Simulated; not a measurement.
# CrSiW: one candidate of a structure search

Aim: relax a trial structure of CrSiW and see where it ends.

Program: an electronic-structure code. Level of theory: DFT PBE, scalar-relativistic, plane waves, PAW. These are calculated values, not measurements.

## 1. Starting point

Symmetry: P4/mmm, No. 123, tetragonal system. The conventional cell has a = 3.626 Å, b = 3.626 Å, c = 3.817 Å, α = 90.00°, β = 90.00°, γ = 90.00°. Cr (site symmetry 4/mmm) is surrounded by 2 Si at 1.91 Å. Around Si (site symmetry 4/mmm) lie 2 Cr at 1.91 Å and 4 W at 2.56 Å. Around W (site symmetry 4/mmm) lie 4 Si at 2.56 Å.

As a file:

```cif
data_structure
_symmetry_space_group_name_H-M 'P 1'
_symmetry_Int_Tables_number 1
_cell_length_a 3.6264
_cell_length_b 3.6264
_cell_length_c 3.8171
_cell_angle_alpha 90.000
_cell_angle_beta 90.000
_cell_angle_gamma 90.000
_cell_volume 50.20
loop_
_atom_site_label
_atom_site_type_symbol
_atom_site_fract_x
_atom_site_fract_y
_atom_site_fract_z
_atom_site_occupancy
Cr1 Cr 0.50000 0.50000 0.50000 1
Si1 Si 0.50000 0.50000 0.00000 1
W1 W 0.00000 0.00000 0.00000 1
```

Recipe of the guess: random cell by space group and Wyckoff sites (P4/mmm, No. 123). Its size is a rough estimate.

## 2. The guess as it stands, on a coarse mesh

input.yaml reads:

```yaml
crystal:
  lattice:
    - [3.62637022, 0.0, 0.0]
    - [0.0, 3.62637022, 0.0]
    - [0.0, 0.0, 3.81711991]
  atoms:
    - { symbol: Cr, position: [0.5, 0.5, 0.5], spin: 3.0 }
    - { symbol: Si, position: [0.5, 0.5, 0.0] }
    - { symbol: W, position: [0.0, 0.0, 0.0] }
basis:
  ecutwfc: 420
kpoints:
  mp_grid: { grid: [6, 6, 4] }
hamiltonian:
  xc: pbe
scf:
  occupations: { method: gaussian, width: 0.1 }
  lower_state_search: "off"
output:
  forces: true
  stress: true
  eigenvalues: true
  populations: true
magnetization:
  spin_polarized: true
```

Command:

```
$ dft run input.yaml --threads 1 --pin off --max-ram 2560MiB --backend cpu --events-out ev --progress --plain --runs-dir out
```

Standard output (excerpt; [...] marks lines left out):

```text
[...]
SCF converged after 21 iterations
Magnetization: 0.6648 μB (16.3324 up, 15.6676 down)
Absolute magnetization: 0.9030 μB (∫|ρ↑−ρ↓|, with the PAW one-centre terms)
Spin contamination: 0.0567 ħ² per cell (⟨S²⟩ above its minimum at these occupations)
Per-site moments (μB) at R_I (Å): [(0.5575016312541804, 0.7872809814375), (-0.0032321426700580177, 0.7872809814375), (-0.03318832723676686, 1.0577452766326676)]
Free energy (F): -14392.671330 eV
[...]
E sigma→0 (E₀):  -14392.662174 eV
Entropy (-TS):   -0.018312 eV (-6.104 meV/atom)
Fermi energy:    13.732855 eV
[...]
--- Forces (eV/Å), atoms counted from 1 ---
  atom   1  Cr     0.00000000     0.00000000     0.00000000
  atom   2  Si     0.00000000     0.00000000     0.00000000
  atom   3  W     -0.00000000     0.00000000     0.00000000
[...]
--- Stress (GPa, compression-positive) ---
      -24.660436       0.000000       0.000000
        0.000000     -24.660436       0.000000
        0.000000       0.000000      68.520542
  P = ⅓ Tr σ = 6.3999 GPa (63.999 kbar)
--- Band table (eV; the first three rows and the last of 60) ---
  k-point 0 ↑: bands = ["-60.7365", "-58.0024", "-29.4840", "-29.4840", "-29.3766", "-24.9730", "-24.9730", "-24.7444", "2.8635", "10.1527", "10.2038", "11.9684", "11.9684", "12.1451", "12.9216", "13.8837", "13.9459", "14.0021", "14.0021", "14.3817", "15.1800", "15.1800"]
[...]
--- Löwdin populations: 3 sites ---
  site symbol       q [e]    m [muB]
     0     Cr     14.0385     0.7587
     1     Si      3.9931    -0.0166
     2      W     13.6169    -0.0710
  spilling = 0.010986 (of n_electrons = 32.000000)
```

It took 5.4 s on 1 thread of Intel Xeon 6975P-C (Granite Rapids), shared host; peak memory 0.42 GiB.

By site:

```
atom  moment in the atom's sphere (μB)  Löwdin electrons
 Cr1                              0.56             14.04
 Si2                              0.00              3.99
  W3                             -0.03             13.62
```

The Löwdin counts miss 0.35 of the 32 electrons, which the atomic orbitals do not span, so they are no charges.

Read-out: pressure 6.4 GPa, largest force 0.00 eV/Å, gap on this mesh none (metal). A guess like this is first relaxed loosely on the coarse mesh.

## 3. Coarse relaxation

Changes to input.yaml since step 2:

```diff
@@ -25 +25,6 @@
   spin_polarized: true
+relax:
+  adjacent_minimum: "off"
+  f_tol: 0.04
+  max_steps: 70
+  cell: { stress_tol: 0.4 }
```

Command:

```
$ dft run input.yaml --threads 1 --pin off --max-ram 2560MiB --backend cpu --events-out ev --progress --plain --runs-dir out
```

Standard output:

```text
Warning: RAYON_NUM_THREADS=1 ignored (pool sized by the plan → 1); use --threads N
Engine: dft, x86_64-unknown-linux-gnu
Pseudopotentials: kind: paw
Pseudopotential: Cr, paw, valence charge 14, recommended cutoff 420 eV (normal), Cr.paw
Pseudopotential: Si, paw, valence charge 4, recommended cutoff 420 eV (normal), Si.paw
Pseudopotential: W, paw, valence charge 14, recommended cutoff 420 eV (normal), W.paw
Functional definition: PBE
  parameter kappa = 0.804
  parameter beta = 0.06672455060314922
  exchange = pbe_x(kappa = kappa, mu = beta*pi^2/3)
  correlation = pbe_c(beta = beta)
Crystal: 3 atoms, lattice volume = 50.197 Å³
Basis set: ecut = 420 eV, 965 PW (Γ), exchange–correlation on 50×50×54 points (8 copies of the dense FFT grid, shifted against one another)
Bands: 22, of which v1, the nominal top of the filled ones, is band 16 counted from 1 (15 counted from 0)
Symmetry: 16 space group operations
Space group: P4/mmm (ITA 123), of the structure as read, at distance tolerance 3.7e-5 Å
Magnetic group: BNS 123.339 (UNI 999), of the structure as read, at distance tolerance 3.7e-5 Å
k-points: 30 of 144
Non-local potential: Cr, projectors of the file, l = 0: 3, l = 1: 2, l = 2: 3, l = 3: 1
Non-local potential: Si, projectors of the file, l = 0: 2, l = 1: 2, l = 2: 2
Non-local potential: W, projectors of the file, l = 0: 3, l = 1: 2, l = 2: 2, l = 3: 1
PAW form: soft (Blöchl's): semilocal exchange-correlation on the pseudo side does not see the compensation charge
PAW one-centre angular grid: Cr, 590 points (default); XC on 64 Gauss nodes
PAW one-centre angular grid: Si, 110 points (default); XC on 64 Gauss nodes
PAW one-centre angular grid: W, 590 points (default); XC on 64 Gauss nodes
Initial density: superposition of atomic densities (chi_scale 0.1, normalization cell, long waves kept (reshape's long-wave potential 0.00 eV rms))
Starting moments: Σ|m| = 3 μB on 1 of 3 sites
Initial wavefunctions: pseudopotential atomic-orbital guess
Functional: x = pbe(κ = 0.804, μ = 0.2195149727645171), c = pbe(β = 0.06672455060314922)
SCF iter   1: F=—  HF=-14394.654212 eV  |F-HF|=—  |Δ(HF+E_count)|=         —  Δρ=6.94e-2 (↑5.12e-2 ↓6.94e-2)  dr2=1.17e1  dr2_m=4.16e-1  M=2.079 μB ∫|m|=2.219 μB  β_m=0.30  ethr=3.10e-3  ⟨swp⟩=5.3  Hψ=6496  notcnv=0
preconditioner: auto → Kerker (q_TF=auto, 2.531 Å⁻¹)  [metal: Δε(μ)=0.027 eV  Ē_g=5.917 eV  σ=0.100 eV  W_gap=0.15  n_scr=18 (ndim 8)  ℏωp=21.0 eV  f_vac=0.000  D(μ)=3.36/eV (n_scr^D=32)]
spin=Collinear: Kerker preconditioning applied to the charge; magnetization (m = ρ↑ − ρ↓) channel mixes plain (no charge-response kernel on spin).
SCF iter   2: F=—  HF=-14393.263677 eV  |F-HF|=—  |Δ(HF+E_count)|=    1.39e0  Δρ=8.49e-2 (↑8.49e-2 ↓3.67e-2)  dr2=4.12e0  dr2_m=1.09e0  M=1.483 μB ∫|m|=1.865 μB  β_m=0.30  ethr=3.10e-3  ⟨swp⟩=2.8  Hψ=2558  notcnv=0  defer=54
SCF iter   3: F=—  HF=-14392.821944 eV  |F-HF|=—  |Δ(HF+E_count)|=   4.42e-1  Δρ=4.43e-2 (↑2.60e-2 ↓4.43e-2)  dr2=3.43e0  dr2_m=1.57e-1  M=2.195 μB ∫|m|=2.538 μB  β_m=0.30  ethr=3.10e-3  ⟨swp⟩=2.1  Hψ=2332  notcnv=0  defer=54
SCF iter   4: F=—  HF=-14392.510206 eV  |F-HF|=—  |Δ(HF+E_count)|=   3.12e-1  Δρ=2.67e-2 (↑2.67e-2 ↓2.13e-2)  dr2=2.62e-1  dr2_m=2.26e-1  M=2.011 μB ∫|m|=2.452 μB  β_m=0.30  ethr=3.10e-3  ⟨swp⟩=2.4  Hψ=2241  notcnv=0  defer=59
SCF iter   5: F=—  HF=-14392.562687 eV  |F-HF|=—  |Δ(HF+E_count)|=   5.25e-2  Δρ=2.35e-2 (↑1.30e-2 ↓2.35e-2)  dr2=4.51e-1  dr2_m=1.17e-1  M=1.947 μB ∫|m|=2.452 μB  β_m=0.30  ethr=8.19e-4  ⟨swp⟩=2.1  Hψ=2042  notcnv=0  defer=59
Mixer restart at iter 5: flushing history
spin-set hold released at iteration 5 (the charge has settled, or the pull on large starting moments outlasts its swing): the magnetisation degrees of freedom join the quasi-Newton model from the next iteration; the mixer history was flushed
SCF iter   6: F=—  HF=-14392.581182 eV  |F-HF|=—  |Δ(HF+E_count)|=   1.85e-2  Δρ=3.81e-2 (↑3.81e-2 ↓1.40e-2)  dr2=4.50e-1  dr2_m=2.88e-1  M=1.642 μB ∫|m|=2.152 μB  β_m=0.31  ethr=8.19e-4  ⟨swp⟩=2.0  Hψ=1831  notcnv=0  defer=59
SCF iter   7: F=—  HF=-14392.612459 eV  |F-HF|=—  |Δ(HF+E_count)|=   3.13e-2  Δρ=2.12e-2 (↑1.29e-2 ↓2.12e-2)  dr2=7.62e-1  dr2_m=3.22e-2  M=1.781 μB ∫|m|=2.381 μB  β_m=0.05  ethr=8.19e-4  ⟨swp⟩=2.1  Hψ=2201  notcnv=0  defer=60
SCF iter   8: F=—  HF=-14392.584916 eV  |F-HF|=—  |Δ(HF+E_count)|=   2.75e-2  Δρ=1.39e-2 (↑1.31e-2 ↓1.39e-2)  dr2=9.49e-3  dr2_m=8.11e-2  M=1.598 μB ∫|m|=2.182 μB  β_m=0.14  ethr=8.19e-4  ⟨swp⟩=2.0  Hψ=1752  notcnv=0  defer=60
SCF iter   9: F=—  HF=-14392.615646 eV  |F-HF|=—  |Δ(HF+E_count)|=   3.07e-2  Δρ=1.12e-2 (↑7.98e-3 ↓1.12e-2)  dr2=1.33e-2  dr2_m=4.02e-2  M=1.409 μB ∫|m|=2.017 μB  β_m=0.17  ethr=2.97e-5  ⟨swp⟩=2.1  Hψ=2089  notcnv=0  defer=60
SCF iter  10: F=—  HF=-14392.643604 eV  |F-HF|=—  |Δ(HF+E_count)|=   2.80e-2  Δρ=5.46e-3 (↑4.86e-3 ↓5.46e-3)  dr2=2.75e-3  dr2_m=1.05e-2  M=1.115 μB ∫|m|=1.717 μB  β_m=0.67  ethr=2.97e-5  ⟨swp⟩=2.0  Hψ=2322  notcnv=0  defer=60
SCF iter  11: F=—  HF=-14392.655695 eV  |F-HF|=—  |Δ(HF+E_count)|=   1.21e-2  Δρ=4.65e-3 (↑4.65e-3 ↓3.28e-3)  dr2=1.78e-3  dr2_m=6.60e-3  M=0.968 μB ∫|m|=1.485 μB  β_m=0.83  ethr=8.59e-6  ⟨swp⟩=2.0  Hψ=2541  notcnv=0  defer=58
SCF iter  12: F=—  HF=-14392.665879 eV  |F-HF|=—  |Δ(HF+E_count)|=   1.02e-2  Δρ=2.43e-3 (↑2.24e-3 ↓2.43e-3)  dr2=3.98e-4  dr2_m=2.29e-3  M=0.799 μB ∫|m|=1.226 μB  β_m=0.44  ethr=5.56e-6  ⟨swp⟩=2.2  Hψ=2456  notcnv=0  defer=56
SCF iter  13: F=—  HF=-14392.670833 eV  |F-HF|=—  |Δ(HF+E_count)|=   4.95e-3  Δρ=1.28e-3 (↑1.28e-3 ↓1.22e-3)  dr2=2.47e-3  dr2_m=2.25e-4  M=0.683 μB ∫|m|=0.973 μB  β_m=0.78  ethr=1.24e-6  ⟨swp⟩=3.0  Hψ=2633  notcnv=0  defer=52
SCF iter  14: F=—  HF=-14392.671040 eV  |F-HF|=—  |Δ(HF+E_count)|=   2.07e-4  Δρ=7.01e-4 (↑7.01e-4 ↓5.25e-4)  dr2=4.12e-4  dr2_m=8.26e-5  M=0.661 μB ∫|m|=0.917 μB  β_m=0.89  ethr=1.24e-6  ⟨swp⟩=2.3  Hψ=1957  notcnv=0  defer=45
SCF iter  15: F=—  HF=-14392.671200 eV  |F-HF|=—  |Δ(HF+E_count)|=   1.59e-4  Δρ=1.45e-4 (↑1.45e-4 ↓1.03e-4)  dr2=1.46e-6  dr2_m=6.63e-6  M=0.657 μB ∫|m|=0.894 μB  β_m=0.94  ethr=1.24e-6  ⟨swp⟩=2.3  Hψ=1820  notcnv=0  defer=45
SCF iter  16: F=—  HF=-14392.671330 eV  |F-HF|=—  |Δ(HF+E_count)|=   1.31e-4  Δρ=8.08e-5 (↑8.08e-5 ↓6.17e-5)  dr2=1.07e-5  dr2_m=3.30e-7  M=0.662 μB ∫|m|=0.895 μB  β_m=0.94  ethr=4.57e-9  ⟨swp⟩=2.4  Hψ=2356  notcnv=0  defer=45
SCF iter  17: F=—  HF=-14392.671330 eV  |F-HF|=—  |Δ(HF+E_count)|=   9.05e-8  Δρ=4.24e-5 (↑3.48e-5 ↓4.24e-5)  dr2=4.12e-6  dr2_m=1.08e-7  M=0.665 μB ∫|m|=0.897 μB  β_m=0.95  ethr=4.57e-9  ⟨swp⟩=2.0  Hψ=2186  notcnv=0  defer=45
SCF iter  18: F=—  HF=-14392.671330 eV  |F-HF|=—  |Δ(HF+E_count)|=   3.60e-8  Δρ=3.44e-5 (↑3.44e-5 ↓2.08e-5)  dr2=1.68e-6  dr2_m=6.52e-8  M=0.664 μB ∫|m|=0.896 μB  β_m=0.88  ethr=4.57e-9  ⟨swp⟩=2.1  Hψ=1665  notcnv=0  defer=45
iter 19 did not close the SCF: its close was put off for a magnetic moment that had not settled (scf_convergence_deferred on its scf_iter line)
SCF iter  19: F=-14392.671330 eV  HF=-14392.671330 eV  |F-HF|=4.49e-8  |Δ(HF+E_count)|=   1.10e-7  Δρ=1.04e-5 (↑1.04e-5 ↓3.68e-6)  dr2=4.89e-8  dr2_m=1.83e-8  M=0.664 μB ∫|m|=0.895 μB  β_m=0.86  ethr=3.13e-10  ⟨swp⟩=6.4  Hψ=5004  notcnv=0
iter 20 did not close the SCF: its close was put off for a magnetic moment that had not settled (scf_convergence_deferred on its scf_iter line)
SCF iter  20: F=-14392.671330 eV  HF=-14392.671330 eV  |F-HF|=3.54e-9  |Δ(HF+E_count)|=   1.55e-8  Δρ=4.83e-6 (↑3.42e-6 ↓4.83e-6)  dr2=7.05e-9  dr2_m=6.81e-9  M=0.664 μB ∫|m|=0.896 μB  β_m=0.93  ethr=1.53e-10  ⟨swp⟩=2.0  Hψ=3999  notcnv=0
SCF iter  21: F=-14392.671330 eV  HF=-14392.671330 eV  |F-HF|=1.15e-10  |Δ(HF+E_count)|=   1.59e-8  Δρ=1.45e-6 (↑1.45e-6 ↓6.53e-7)  dr2=7.29e-10  dr2_m=3.80e-10  M=0.665 μB ∫|m|=0.897 μB  ethr=2.20e-11  ⟨swp⟩=2.1  Hψ=4687  notcnv=0
SCF 1 converged in 21 iterations: F = -14392.671330 eV  dr2 = 7.29e-10
relax step   1: F+E_penalty+E_count = -14392.67133029 eV  Δ(F+E_penalty+E_count) = +0.000e0 eV  max|allowed force component| = 2.551e-29 eV/Å  Δτ_max = 0.0000 Å  P = +6.400 GPa  Ω = 50.197 Å³  (21 SCF iters, dr2 threshold 1.00e-7 eV, accepted)
[... from here on, the SCF cycles and remarks between the steps are left out ...]
relax step   2: F+E_penalty+E_count = -14393.89152650 eV  Δ(F+E_penalty+E_count) = -1.220e0 eV  max|allowed force component| = 2.090e-29 eV/Å  Δτ_max = 0.0000 Å  P = +4.632 GPa  Ω = 49.832 Å³  energy of the carried Pulay correction = +8.412e-5 eV  (14 SCF iters, dr2 threshold 3.00e-7 eV, accepted)
relax step   3: F+E_penalty+E_count = -14394.60005215 eV  Δ(F+E_penalty+E_count) = -7.085e-1 eV  max|allowed force component| = 1.004e-28 eV/Å  Δτ_max = 0.0000 Å  P = +4.224 GPa  Ω = 49.614 Å³  energy of the carried Pulay correction = +1.237e-4 eV  (14 SCF iters, dr2 threshold 3.00e-7 eV, accepted)
relax step   4: F+E_penalty+E_count = -14394.94217457 eV  Δ(F+E_penalty+E_count) = -3.421e-1 eV  max|allowed force component| = 3.741e-29 eV/Å  Δτ_max = 0.0000 Å  P = +6.767 GPa  Ω = 50.130 Å³  energy of the carried Pulay correction = -6.253e-5 eV  (17 SCF iters, dr2 threshold 3.00e-7 eV, accepted)
relax step   5: F+E_penalty+E_count = -14395.13712023 eV  Δ(F+E_penalty+E_count) = -1.949e-1 eV  max|allowed force component| = 1.670e-29 eV/Å  Δτ_max = 0.0000 Å  P = +2.403 GPa  Ω = 52.246 Å³  energy of the carried Pulay correction = -7.238e-4 eV  (11 SCF iters, dr2 threshold 3.00e-7 eV, accepted)
relax step   6: F+E_penalty+E_count = -14395.19247043 eV  Δ(F+E_penalty+E_count) = -5.535e-2 eV  max|allowed force component| = 2.958e-29 eV/Å  Δτ_max = 0.0000 Å  P = +0.079 GPa  Ω = 53.559 Å³  energy of the carried Pulay correction = -1.129e-3 eV  (8 SCF iters, dr2 threshold 3.00e-7 eV, accepted)
relax step   7: F+E_penalty+E_count = -14395.19298661 eV  Δ(F+E_penalty+E_count) = -5.162e-4 eV  max|allowed force component| = 1.183e-28 eV/Å  Δτ_max = 0.0000 Å  P = -0.026 GPa  Ω = 53.567 Å³  energy of the carried Pulay correction = -1.129e-3 eV  (6 SCF iters, dr2 threshold 3.00e-7 eV, accepted)
relax step   8: F+E_penalty+E_count = -14395.25669884 eV  Δ(F+E_penalty+E_count) = -6.371e-2 eV  max|allowed force component| = 1.570e-28 eV/Å  Δτ_max = 0.0000 Å  P = +1.512 GPa  Ω = 53.567 Å³  stress off target by 4.12e0 GPa  SCF on the basis re-selected at this cell (its energy is not comparable with the rows above)  (8 SCF iters)
relax step   9: F+E_penalty+E_count = -14395.26824952 eV  Δ(F+E_penalty+E_count) = -1.155e-2 eV  max|allowed force component| = 8.283e-30 eV/Å  Δτ_max = 0.0000 Å  P = +0.350 GPa  Ω = 54.324 Å³  energy of the carried Pulay correction = -2.040e-4 eV  (7 SCF iters, dr2 threshold 3.00e-7 eV, accepted)
relax step  10: F+E_penalty+E_count = -14395.26929577 eV  Δ(F+E_penalty+E_count) = -1.046e-3 eV  max|allowed force component| = 4.142e-30 eV/Å  Δτ_max = 0.0000 Å  P = +0.065 GPa  Ω = 54.571 Å³  energy of the carried Pulay correction = -2.775e-4 eV  (6 SCF iters, dr2 threshold 3.00e-7 eV, accepted)
relax step  11: F+E_penalty+E_count = -14395.26957081 eV  Δ(F+E_penalty+E_count) = -2.750e-4 eV  max|allowed force component| = 4.174e-30 eV/Å  Δτ_max = 0.0000 Å  P = +0.063 GPa  Ω = 54.571 Å³  stress off target by 2.12e-1 GPa  SCF on the basis re-selected at this cell (its energy is not comparable with the rows above)  (5 SCF iters)
basis re-selected at this cell: Δ(F+E_penalty+E_count) = -2.750e-4 eV, ΔP = -0.002 GPa vs the last step (what re-selecting the basis moved, of the pressure what is left beyond the Pulay correction that the steps carried, after the strain that the cell walked since its last selection, with what the two solves' SCF thresholds leave and, on support functions, any second-order correction that the steps lacked; it is no measure of the basis error at this ecutwfc). The dense FFT grid was sized anew with the basis: this SCF ran on 24×24×36 points, the steps before it on 24×24×32, so part of this shift can come from that change (see relax.cell in the input reference). This SCF's stress stands 2.12e-1 GPa from its target on what of the cell is left free (relax.cell.stress_tol is 4.00e-1 GPa) and its largest allowed force component is 4.17e-30 eV/Å (relax.f_tol is 4.00e-2 eV/Å): within both
SCF converged after 5 iterations
Magnetization: 3.4845 μB (17.7423 up, 14.2577 down)
Absolute magnetization: 4.3177 μB (∫|ρ↑−ρ↓|, with the PAW one-centre terms)
Spin contamination: 0.3755 ħ² per cell (⟨S²⟩ above its minimum at these occupations)
Per-site moments (μB) at R_I (Å): [(3.2045294412264895, 0.9903677986615025), (0.028040395892948173, 0.983308628987381), (-0.20766954899721227, 0.983308628987381)]
Free energy (F): -14395.269571 eV
Harris-Foulkes:  -14395.269571 eV  (|F-HF|=8.06e-10)
Internal energy: -14395.257332 eV  (E = F + TS)
E sigma→0 (E₀):  -14395.263452 eV
Entropy (-TS):   -0.012239 eV (-4.080 meV/atom)
Fermi energy:    12.555160 eV
--- Per-component energies (eV) ---
  E_band       = -422.469755
  E_kinetic    = 833.587795
  E_local      = -2732.642780  (includes V_loc(G=0)·N_el)
  E_nonlocal   = 114.065541
  E_hartree    = 1098.551221
  E_xc         = -459.266947
  E_vxc        = -460.122527  (∫ρ·V_xc dr)
  E_paw        = -10275.708551  (= ΣΔE_a)
  E_vpaw       = -374.462763  (= ΣTr[D̂ρ^β])
  E_aug_tail   = 0.000318  (compensation charges beyond the density's cutoff)
  E_ewald      = -2973.843929
  E_smearing   = -0.012239  (= −TS)
  E_closure    = -0.000000  (closes the sum)
  Σ components = -14395.269571   (vs F -14395.269571, Δ=0.00e0)
--- Forces (eV/Å), atoms counted from 1 ---
  atom   1  Cr    -0.00000000    -0.00000000     0.00000000
  atom   2  Si    -0.00000000    -0.00000000     0.00000000
  atom   3  W      0.00000000     0.00000000     0.00000000
  max |Σ_I F_I| component: 6.51e-30 eV/Å
--- Stress (GPa, compression-positive) ---
       -0.011368       0.000000       0.000000
        0.000000      -0.011368       0.000000
        0.000000       0.000000       0.211559
  P = ⅓ Tr σ = 0.0629 GPa (0.629 kbar)
--- Band table (eV; the first three rows and the last of 60) ---
  k-point 0 ↑: bands = ["-61.4258", "-59.9091", "-31.3521", "-31.2462", "-31.2462", "-25.7958", "-25.7958", "-25.4078", "1.3193", "8.7226", "8.8825", "9.6555", "11.1499", "11.1499", "11.2235", "11.2654", "11.5116", "12.3793", "13.7761", "13.7761", "14.0416", "14.0416"]
  k-point 1 ↑: bands = ["-61.4257", "-59.9090", "-31.3526", "-31.2462", "-31.2462", "-25.7958", "-25.7958", "-25.4086", "1.5093", "7.7770", "8.8076", "9.8695", "11.0788", "11.1731", "11.1731", "11.5830", "11.9963", "12.2960", "13.1087", "13.1087", "14.8186", "14.8186"]
  k-point 2 ↑: bands = ["-61.4257", "-59.9090", "-31.3530", "-31.2461", "-31.2461", "-25.7958", "-25.7958", "-25.4094", "1.7283", "6.9682", "8.9034", "10.1907", "10.9245", "11.2027", "11.2027", "11.6761", "12.1463", "12.1910", "12.7896", "12.7896", "15.2566", "15.2566"]
  k-point 29 ↓: bands = ["-61.5434", "-56.3953", "-28.1423", "-27.6714", "-27.6714", "-26.0153", "-26.0153", "-25.7003", "3.8994", "9.6039", "9.6039", "10.1801", "10.1801", "10.4590", "12.9530", "13.0550", "14.0293", "14.5927", "15.2707", "15.2707", "16.0366", "16.8649"]
--- Relaxed structure (9 steps of the walk, 9 accepted, 2 SCFs on fresh bases) ---
  F+E_penalty+E_count = -14395.26957081 eV   max|allowed force component| = 4.174e-30 eV/Å   (the final SCF, on the basis selected at the relaxed cell)
  cell:  # Å, volume = 54.5713 Å³
    - [3.371171876636238, 1.834133655432037e-34, 0.0]
    - [1.834133655432037e-34, 3.371171876636238, 0.0]
    - [0.0, 0.0, 4.801783266237588]
  atoms:
    - { symbol: Cr, position: [0.5, 0.5, 0.5] }
    - { symbol: Si, position: [0.5, 0.5, 0.0] }
    - { symbol: W, position: [-4.780892948648763e-34, 2.825739090579713e-35, 0.0] }
--- Löwdin populations: 3 sites ---
  site symbol       q [e]    m [muB]
     0     Cr     13.5594     3.8757
     1     Si      4.2121     0.0129
     2      W     13.8822    -0.4157
  spilling = 0.010821 (of n_electrons = 32.000000)
```

Run time: 37 s. Hardware: 1 thread of Intel Xeon 6975P-C (Granite Rapids), shared host; peak memory 0.45 GiB.

Relaxation path:

```
step  E - E(step 1) (eV/cell)  largest force component (eV/Å)  pressure (GPa)  volume (Å³)
   1                   0.0000                          0.0000            6.40        50.20
   2                  -1.2202                          0.0000            4.63        49.83
   3                  -1.9287                          0.0000            4.22        49.61
   4                  -2.2708                          0.0000            6.77        50.13
   5                  -2.4658                          0.0000            2.40        52.25
   6                  -2.5211                          0.0000            0.08        53.56
   7                  -2.5217                          0.0000           -0.03        53.57
   8                  -2.5854                          0.0000            1.51        53.57
   9                  -2.5969                          0.0000            0.35        54.32
  10                  -2.5980                          0.0000            0.06        54.57
  11                  -2.5982                          0.0000            0.06        54.57
```

Step 1 is the start. Steps 8, 11 each repeat the geometry before them on a plane-wave basis chosen anew, so the energy can jump there without any move.

|  | before | after | change |
| --- | --- | --- | --- |
| a (Å) | 3.626 | 3.371 | -7.0 % |
| b (Å) | 3.626 | 3.371 | -7.0 % |
| c (Å) | 3.817 | 4.802 | +25.8 % |
| volume (Å³/atom) | 16.73 | 18.19 | +8.7 % |
| shortest distance (Å) | 1.909 | 2.384 | +24.9 % |
| space group (0.01 Å) | P4/mmm | P4/mmm | same |

The run keeps the 16 symmetry operations of the start, so it could not have lowered the symmetry.

Per atom:

```
atom  moment in the atom's sphere (μB)  Löwdin electrons
 Cr1                              3.20             13.56
 Si2                              0.03              4.21
  W3                             -0.21             13.88
```

The Löwdin counts miss 0.35 of the 32 electrons, which the atomic orbitals do not span, so they are no charges.

[end of part 1 of 2]
